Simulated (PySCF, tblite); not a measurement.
# C4H11NSeSi2: geometry, infrared bands and NMR shifts

What infrared bands and NMR shifts should C4H11NSeSi2 (`C#C[Si@](N)([SiH3])[Se]CC`) show?

Computed with tblite 0.8.0 and PySCF 2.14.0, with density-fitted response routines of our own, on a single molecule in the gas phase. Atoms count from 0, in the outputs and in this text.

## 1. Starting geometry

19 atoms, charge 0, multiplicity 1; geometry from: force field or distance geometry start.

Bonds of the start (Å): C0–C1 1.21, C1–Si2 1.83, Si2–N3 1.79, Si2–Si4 2.23, Si2–Se5 2.28, Se5–C6 1.95, C6–C7 1.52, C0–H8 1.06, N3–H9 1.04, N3–H10 1.03, Si4–H11 1.48, Si4–H12 1.46, Si4–H13 1.49, C6–H14 1.11, C6–H15 1.12, C7–H16 1.10, C7–H17 1.13, C7–H18 1.11.

## 2. Optimising the geometry with GFN2-xTB

What the job is given:

```
{"job": {"kind": "relax", "xc": "GFN2-xTB", "basis": "xTB"}, "charge": 0, "multiplicity": 1}
C     -0.653300     2.651000     1.480100
C     -0.922400     1.727600     0.745000
Si    -1.282900     0.321800    -0.368500
N     -2.243400     0.939100    -1.745200
Si    -2.289000    -1.294500     0.783300
Se     0.627200    -0.568400    -1.230800
C      2.202500     0.047000    -0.266900
C      3.161600    -1.126100    -0.169300
H     -0.421200     3.473300     2.107700
H     -2.771300     0.206500    -2.252800
H     -2.777600     1.799700    -1.538400
H     -1.311500    -1.958700     1.672400
H     -3.416900    -0.837400     1.591600
H     -2.767300    -2.335100    -0.162400
H      2.692800     0.821300    -0.891500
H      1.947600     0.484800     0.733300
H      3.110300    -1.579000     0.832600
H      2.894900    -1.926500    -0.918400
H      4.210200    -0.837300    -0.409200
```

Run with:

```
$ OMP_NUM_THREADS=1 python probes_run.py task.json out
```

One launch serves the whole session: the jobs run in the order shown.

Log:

```text
step      E/eV     max force
  0    -643.50852    1.980
  1    -643.66442    2.784
  2    -643.63053    4.243
  3    -643.75344    0.421
  4    -643.76799    0.318
  5    -643.80890    0.845
  6    -643.82494    0.517
  7    -643.83891    0.237
  8    -643.85059    0.390
  9    -643.86564    0.561
 10    -643.87957    0.416
 11    -643.89082    0.254
 12    -643.89795    0.205
 13    -643.90273    0.228
 14    -643.90678    0.196
 15    -643.91085    0.172
 16    -643.91461    0.164
 17    -643.91787    0.150
 18    -643.92131    0.145
 19    -643.92563    0.169
 20    -643.93064    0.193
 21    -643.93582    0.222
 22    -643.94089    0.169
 23    -643.94623    0.180
 24    -643.95229    0.190
 25    -643.95878    0.274
 26    -643.96395    0.311
 27    -643.96836    0.349
 28    -643.97322    0.174
 29    -643.97861    0.147
 30    -643.98180    0.194
 31    -643.98790    0.270
 32    -643.99504    0.278
 33    -644.00531    0.245
 34    -644.01431    0.189
 35    -644.01864    0.398
 36    -644.00664    0.596
 37    -644.02454    0.128
 38    -644.02623    0.121
 39    -644.03325    0.205
 40    -644.03697    0.232
 41    -644.04819    0.246
 42    -644.05305    0.192
 43    -644.05820    0.209
 44    -644.06134    0.149
 45    -644.06655    0.212
 46    -644.07308    0.204
 47    -644.07989    0.143
 48    -644.08392    0.167
 49    -644.08833    0.156
 50    -644.09146    0.159
 51    -644.09347    0.153
 52    -644.09543    0.091
 53    -644.09635    0.112
 54    -644.09713    0.083
 55    -644.09793    0.076
 56    -644.09905    0.122
 57    -644.10006    0.112
 58    -644.10104    0.078
 59    -644.10208    0.094
 60    -644.10326    0.107
 61    -644.10455    0.093
 62    -644.10584    0.075
 63    -644.10705    0.080
 64    -644.10823    0.086
 65    -644.10934    0.081
 66    -644.11037    0.079
 67    -644.11119    0.108
 68    -644.11192    0.067
 69    -644.11247    0.054
 70    -644.11287    0.052
 71    -644.11326    0.056
 72    -644.11383    0.085
 73    -644.11436    0.055
 74    -644.11478    0.052
 75    -644.11518    0.057
 76    -644.11587    0.096
 77    -644.11695    0.141
 78    -644.11817    0.125
 79    -644.11900    0.064
 80    -644.11947    0.046
 81    -644.11991    0.068
 82    -644.12046    0.110
 83    -644.12095    0.064
 84    -644.12132    0.072
 85    -644.12163    0.047
 86    -644.12203    0.048
 87    -644.12236    0.063
 88    -644.12283    0.063
 89    -644.12327    0.057
 90    -644.12371    0.039
 91    -644.12403    0.036
 92    -644.12426    0.037
 93    -644.12447    0.034
 94    -644.12473    0.039
 95    -644.12501    0.047
 96    -644.12528    0.044
 97    -644.12551    0.057
 98    -644.12582    0.061
 99    -644.12638    0.054
100    -644.12693    0.110
101    -644.12760    0.126
102    -644.12832    0.117
103    -644.12910    0.138
104    -644.13044    0.134
105    -644.12366    0.803
106    -644.13197    0.119
107    -644.13284    0.083
108    -644.12708    1.065
109    -644.13479    0.093
110    -644.13617    0.141
111    -644.10567    1.767
112    -644.13801    0.175
113    -644.13956    0.190
114    -644.10075    1.889
115    -644.14231    0.175
116    -644.14437    0.182
117    -644.06241    2.237
118    -644.14645    0.177
119    -644.14801    0.187
120    -644.12433    1.325
121    -644.15084    0.186
122    -644.15259    0.204
123    -644.15106    0.694
124    -644.15591    0.232
125    -644.15712    0.247
126    -644.16035    0.390
127    -644.16268    0.210
128    -644.16557    0.147
129    -644.16654    0.146
130    -644.16744    0.136
131    -644.16816    0.075
132    -644.16882    0.100
133    -644.16935    0.087
134    -644.16969    0.080
135    -644.17019    0.063
136    -644.17082    0.063
137    -644.17153    0.065
138    -644.17252    0.076
139    -644.17424    0.095
140    -644.17691    0.124
141    -644.17974    0.177
142    -644.18190    0.165
143    -644.18342    0.172
144    -644.18555    0.117
145    -644.18724    0.106
146    -644.18917    0.109
147    -644.19149    0.112
148    -644.19345    0.126
149    -644.19552    0.139
150    -644.19698    0.107
151    -644.19808    0.137
152    -644.19933    0.087
153    -644.20130    0.110
154    -644.20262    0.090
155    -644.20371    0.074
156    -644.20501    0.060
157    -644.20592    0.083
158    -644.20693    0.106
159    -644.20788    0.104
160    -644.20880    0.080
161    -644.20980    0.102
162    -644.21106    0.109
163    -644.21283    0.102
164    -644.21461    0.106
165    -644.21589    0.061
166    -644.21662    0.072
167    -644.21718    0.062
168    -644.21772    0.060
169    -644.21829    0.061
170    -644.21879    0.051
171    -644.21921    0.044
172    -644.21959    0.051
173    -644.22001    0.059
174    -644.22039    0.055
175    -644.22067    0.042
176    -644.22084    0.028
177    -644.22099    0.026
178    -644.22115    0.042
179    -644.22132    0.043
180    -644.22149    0.029
181    -644.22163    0.022
182    -644.22175    0.025
183    -644.22189    0.033
184    -644.22209    0.044
185    -644.22239    0.051
186    -644.22273    0.042
187    -644.22299    0.033
188    -644.22318    0.024
189    -644.22334    0.028
190    -644.22351    0.031
191    -644.22367    0.031
192    -644.22376    0.019
193    -644.22381    0.014
194    -644.22384    0.013
195    -644.22387    0.012
196    -644.22390    0.012
197    -644.22394    0.017
198    -644.22401    0.021
199    -644.22412    0.029
200    -644.22429    0.037
201    -644.22451    0.036
202    -644.22472    0.027
203    -644.22494    0.033
204    -644.22518    0.040
205    -644.22549    0.042
206    -644.22586    0.049
207    -644.22631    0.050
208    -644.22689    0.066
209    -644.22758    0.075
210    -644.22822    0.051
211    -644.22794    0.123
212    -644.22893    0.049
213    -644.22914    0.071
214    -644.22951    0.041
215    -644.22973    0.042
216    -644.22995    0.037
217    -644.23023    0.027
218    -644.23039    0.027
219    -644.23066    0.033
220    -644.23087    0.038
221    -644.23105    0.036
222    -644.23119    0.031
223    -644.23139    0.036
224    -644.23159    0.042
225    -644.23199    0.053
226    -644.23243    0.051
227    -644.23291    0.047
228    -644.23310    0.071
229    -644.23351    0.047
230    -644.23381    0.033
231    -644.23426    0.031
232    -644.23486    0.041
233    -644.23536    0.058
234    -644.23584    0.042
235    -644.23626    0.054
236    -644.23657    0.040
237    -644.23682    0.034
238    -644.23709    0.051
239    -644.23739    0.037
240    -644.23758    0.026
241    -644.23778    0.021
242    -644.23798    0.025
243    -644.23815    0.033
244    -644.23830    0.028
245    -644.23843    0.021
246    -644.23854    0.018
247    -644.23863    0.024
248    -644.23871    0.020
249    -644.23877    0.013
250    -644.23880    0.013
251    -644.23881    0.008
```

Hardware: 1 thread of Arm Neoverse N1, shared host.

The steps of the relaxation: (not every step is listed) (the energy doesn't fall at every step)

```tsv
step	energy from step 0 (eV)	largest force (eV/Å)
0	0.0000	1.9798
1	-0.1559	2.7842
2	-0.1220	4.2429
3	-0.2449	0.4213
4	-0.2595	0.3176
5	-0.3004	0.8455
6	-0.3164	0.5167
7	-0.3304	0.2369
8	-0.3421	0.3902
31	-0.4794	0.2698
54	-0.5886	0.0834
77	-0.6084	0.1407
100	-0.6184	0.1099
123	-0.6425	0.6943
146	-0.6807	0.1087
169	-0.7098	0.0610
192	-0.7152	0.0188
215	-0.7212	0.0425
238	-0.7286	0.0513
246	-0.7300	0.0178
247	-0.7301	0.0239
248	-0.7302	0.0200
249	-0.7303	0.0135
250	-0.7303	0.0132
251	-0.7303	0.0079
```

Close pairs (by a distance rule), those that changed most:

```tsv
bond	before (Å)	after (Å)	change (Å)
Si2–Si4	2.225	2.324	+0.099
Si2–N3	1.789	1.722	-0.066
Si2–Se5	2.277	2.331	+0.054
C7–H17	1.128	1.088	-0.040
C1–Si2	1.829	1.869	+0.040
C6–H15	1.121	1.091	-0.030
N3–H10	1.034	1.005	-0.028
N3–H9	1.036	1.008	-0.028
```

The final coordinates are the input of the step that follows.

## 3. Harmonic vibrations with GFN2-xTB

What the job is given:

```
{"job": {"kind": "ir", "xc": "GFN2-xTB", "basis": "xTB"}, "charge": 0, "multiplicity": 1}
C     -0.158995     2.601020     1.415632
C     -0.557901     1.728570     0.688993
Si    -1.108818     0.345474    -0.440887
N     -2.413412     0.769598    -1.481994
Si    -1.678259    -1.548268     0.780467
Se     0.626292     0.125049    -1.981712
C      2.130599     0.160034    -0.707958
C      2.214653    -1.083825     0.152454
H      0.175250     3.370367     2.052218
H     -2.237167     1.324820    -2.304234
H     -3.320080     0.974883    -1.098841
H     -1.115209    -1.463011     2.132667
H     -3.132151    -1.640418     0.920120
H     -1.189687    -2.795038     0.190146
H      3.020622     0.264041    -1.330565
H      2.010766     1.060253    -0.102774
H      1.348019    -1.165608     0.807144
H      2.264995    -1.976037    -0.468933
H      3.110680    -1.042655     0.770595
```

Log:

```text
mode    cm-1     km/mol
  1      24.1      0.88
  2      61.0      0.70
  3      72.6      0.40
  4      78.8      1.24
  5      86.0      0.19
  6      99.7      1.38
  7     128.2      0.31
  8     154.1      3.21
  9     169.9      1.04
 10     214.7      4.09
 11     231.6      0.32
 12     253.4      3.37
 13     272.1     59.31
 14     277.9      4.66
 15     309.4     71.25
 16     436.1     72.11
 17     443.3     19.61
 18     461.1     59.83
 19     469.2     81.85
 20     539.3      6.79
 21     638.8     76.94
 22     674.5     54.09
 23     681.6     29.52
 24     764.2    105.62
 25     774.4    537.37
 26     795.5    183.38
 27     800.9     37.77
 28     806.0    159.77
 29     898.6    122.64
 30    1004.8      0.74
 31    1007.8      7.04
 32    1071.4      1.30
 33    1225.6      1.10
 34    1238.5     41.84
 35    1405.7      4.24
 36    1440.3      0.26
 37    1489.9      6.57
 38    1491.3      0.57
 39    1505.7     62.70
 40    2186.6     27.29
 41    2222.8    284.57
 42    2252.8    239.29
 43    2257.4    310.55
 44    2960.0     11.54
 45    2971.7     12.95
 46    3010.4     47.73
 47    3016.6     28.89
 48    3028.3     12.58
 49    3344.6      1.30
 50    3466.1      7.62
 51    3516.4      1.77
```

Hardware: 1 thread of Arm Neoverse N1, shared host.

Which atoms move in the most intense modes:

```tsv
cm⁻¹	km/mol	atoms
764	105.6	H15 26 %, H14 26 %, H16 11 %, C6 11 %
774	537.4	H13 30 %, H12 25 %, H11 16 %
796	183.4	H12 41 %, H13 31 %, H11 20 %
806	159.8	H11 30 %, H13 21 %, H10 18 %, H9 17 %
899	122.6	N3 48 %, Si2 39 %
2223	284.6	H11 97 %
2253	239.3	H12 84 %, H13 14 %
2257	310.6	H13 83 %, H12 13 %
```

## 4. NMR shieldings: PBE0/pcSseg-1

The job, as its differences from that of step 3:

```diff
@@ -1,2 +1,2 @@
-{"job": {"kind": "ir", "xc": "GFN2-xTB", "basis": "xTB"}, "charge": 0, "multiplicity": 1}
+{"job": {"kind": "nmr", "xc": "PBE0", "basis": "pcSseg-1"}, "charge": 0, "multiplicity": 1}
 C     -0.158995     2.601020     1.415632
```

Method: GIAO PBE0/pcSseg-1 NMR shielding, non-relativistic, gas phase.

Log:

```text
coarse grid: 73192 points
cycle   1  E = -3193.1573025036  dE = -4.291e-01  |g| = 8.401e-01  |ddm| = 4.124e+00
cycle   2  E = -3193.1404813726  dE =  1.682e-02  |g| = 7.143e-01  |ddm| = 1.160e+00
cycle   3  E = -3193.2308070602  dE = -9.033e-02  |g| = 1.952e-01  |ddm| = 7.086e-01
cycle   4  E = -3193.2380138205  dE = -7.207e-03  |g| = 7.189e-02  |ddm| = 1.881e-01
cycle   5  E = -3193.2390856487  dE = -1.072e-03  |g| = 3.099e-02  |ddm| = 7.282e-02
cycle   6  E = -3193.2393191003  dE = -2.335e-04  |g| = 5.570e-03  |ddm| = 2.516e-02
cycle   7  E = -3193.2393264818  dE = -7.382e-06  |g| = 1.103e-03  |ddm| = 6.009e-03
final grid: 151848 points
cycle   8  E = -3193.2393917553  dE =  7.872e-08  |g| = 1.296e-03  |ddm| = 3.938e-03
cycle   9  E = -3193.2393913700  dE =  3.853e-07  |g| = 1.746e-03  |ddm| = 3.395e-03
cycle  10  E = -3193.2393922183  dE = -8.483e-07  |g| = 2.172e-04  |ddm| = 1.926e-03
cycle  11  E = -3193.2393922275  dE = -9.246e-09  |g| = 4.337e-05  |ddm| = 2.015e-04
cycle  12  E = -3193.2393922280  dE = -4.311e-10  |g| = 1.406e-05  |ddm| = 4.044e-05
converged SCF energy = -3193.2393922280

GIAO shielding tensors (ppm)
atom      isotropic    diamagn.    paramagn.     s11        s22        s33       span
  0 C       83.980     260.472    -176.493      5.559     16.506    229.874    224.315
  1 C       93.304     265.913    -172.608     -9.657     -1.993    291.563    301.220
  2 Si     366.600     878.341    -511.741    323.411    365.493    410.897     87.486
  3 N      244.718     314.852     -70.134    211.548    253.266    269.339     57.791
  4 Si     451.546     880.073    -428.527    430.405    446.732    477.501     47.096
  5 Se    1786.612    3002.971   -1216.359   1470.822   1688.062   2200.951    730.128
  6 C      158.451     249.065     -90.614    141.229    156.094    178.030     36.801
  7 C      162.334     248.916     -86.582    146.026    155.852    185.122     39.096
  8 H       29.380      33.512      -4.132     24.230     24.868     39.042     14.813
  9 H       30.733      29.717       1.015     22.231     29.112     40.855     18.624
 10 H       31.130      28.711       2.418     23.177     26.782     43.429     20.252
 11 H       28.081      29.329      -1.248     24.958     26.527     32.758      7.800
 12 H       28.091      28.685      -0.595     24.283     25.949     34.040      9.757
 13 H       28.127      29.079      -0.953     24.224     27.211     32.945      8.720
 14 H       29.301      30.199      -0.899     22.491     27.408     38.003     15.512
 15 H       28.592      32.366      -3.773     23.176     27.682     34.920     11.745
 16 H       30.677      32.712      -2.035     25.145     31.598     35.290     10.146
 17 H       30.185      30.379      -0.194     26.432     28.202     35.920      9.488
 18 H       30.171      29.013       1.158     25.004     26.537     38.971     13.966
```

Run time: 1.7 min. Hardware: 1 thread of Arm Neoverse N1, shared host; peak memory 0.97 GiB.

The references, computed at this level on geometries of the same kind, shield at (ppm): ¹H TMS 31.72, ¹³C TMS 186.9, ²⁹Si TMS 349.2, ¹⁵N NH3 267.7, ⁷⁷Se Me2Se 1758. Their shielding less the atom's gives the shift. The references are single molecules in the gas phase, so shifts against H2O, NH3, PH3, H3PO4 or CFCl3 are not on the usual liquid scales and can be off by tens of ppm. Atoms listed in one row are averaged.

```tsv
atoms	environment	σ (ppm)	δ (ppm)
C0	terminal alkyne carbon	84.0	102.9
C1	alkyne carbon	93.3	93.6
C6	sp3 CH2 bonded to Se	158.5	28.5
C7	methyl carbon	162.3	24.6
H11, H12, H13	hydrogen on a silicon bonded to Si	28.10	3.62
H15	hydrogen on an sp3 CH2 bonded to Se	28.59	3.12
H14	hydrogen on an sp3 CH2 bonded to Se	29.30	2.42
H8	hydrogen on a terminal alkyne carbon	29.38	2.34
H16, H17, H18	hydrogen on a methyl carbon	30.34	1.37
H9, H10	hydrogen on a nitrogen bonded to Si	30.93	0.79
Si2	silicon bonded to C, N, Se, Si	366.6	-17.4
Si4	silicon bonded to Si, 3 H	451.5	-102.4
N3	nitrogen bonded to Si, 2 H	244.7	23.0
Se5	selenium bonded to C, Si	1787	-28
```

The run also stored atomic charges by several schemes (e):

```tsv
atoms	Mulliken	IAO	Hirshfeld	ESP fit
C0	-0.23	-0.20	-0.08	-0.23
C1	-0.16	-0.35	-0.16	-0.28
Si2	0.78	0.78	0.30	0.55
N3	-0.62	-0.83	-0.32	-0.98
Si4	0.19	0.27	0.21	0.26
Se5	-0.37	-0.12	-0.06	-0.26
C6	-0.34	-0.35	-0.08	-0.12
C7	-0.26	-0.41	-0.12	-0.12
```

Mayer bond orders: C0–C1 2.57, C1–Si2 0.79, Si2–N3 1.07, Si2–Si4 0.89, Si2–Se5 0.91, Se5–C6 1.03, C6–C7 1.03.

## 5. What came out

| quantity | value |
| --- | --- |
| strongest single infrared mode (GFN2-xTB) | 774 cm⁻¹, 537 km/mol |
| zero-point energy (GFN2-xTB) | 84.0 kcal/mol |
| ¹³C shifts against TMS (PBE0/pcSseg-1) | 102.9, 93.6, 28.5, 24.6 ppm |
| ¹H shifts against TMS (PBE0/pcSseg-1, means over atoms taken as alike) | 3.62, 3.12, 2.42, 2.34, 1.37, 0.79 ppm |
| ²⁹Si shifts against TMS (PBE0/pcSseg-1) | -17.4, -102.4 ppm |
| ¹⁵N shifts against NH3 (PBE0/pcSseg-1) | 23.0 ppm |
| ⁷⁷Se shifts against Me2Se (PBE0/pcSseg-1) | -28 ppm |

**Reading.** Relaxing lowered the energy by 0.730 eV in 251 steps; the close pair that moved most is Si2–Si4, from 2.225 to 2.324 Å. All 51 modes are real, so the xTB geometry is a minimum. The strongest single mode, at 774 cm⁻¹, is carried by H13, H12, H11. GFN2-xTB is a fitted tight-binding method: band positions and strengths are rough. Its intensities can rank the bands wrongly. At PBE0/pcSseg-1: The largest span, 730 ppm, is at Se5, where the paramagnetic term is -1216 ppm. Spin-orbit coupling is left out, which matters for shieldings and couplings at and beside the heavy atoms.
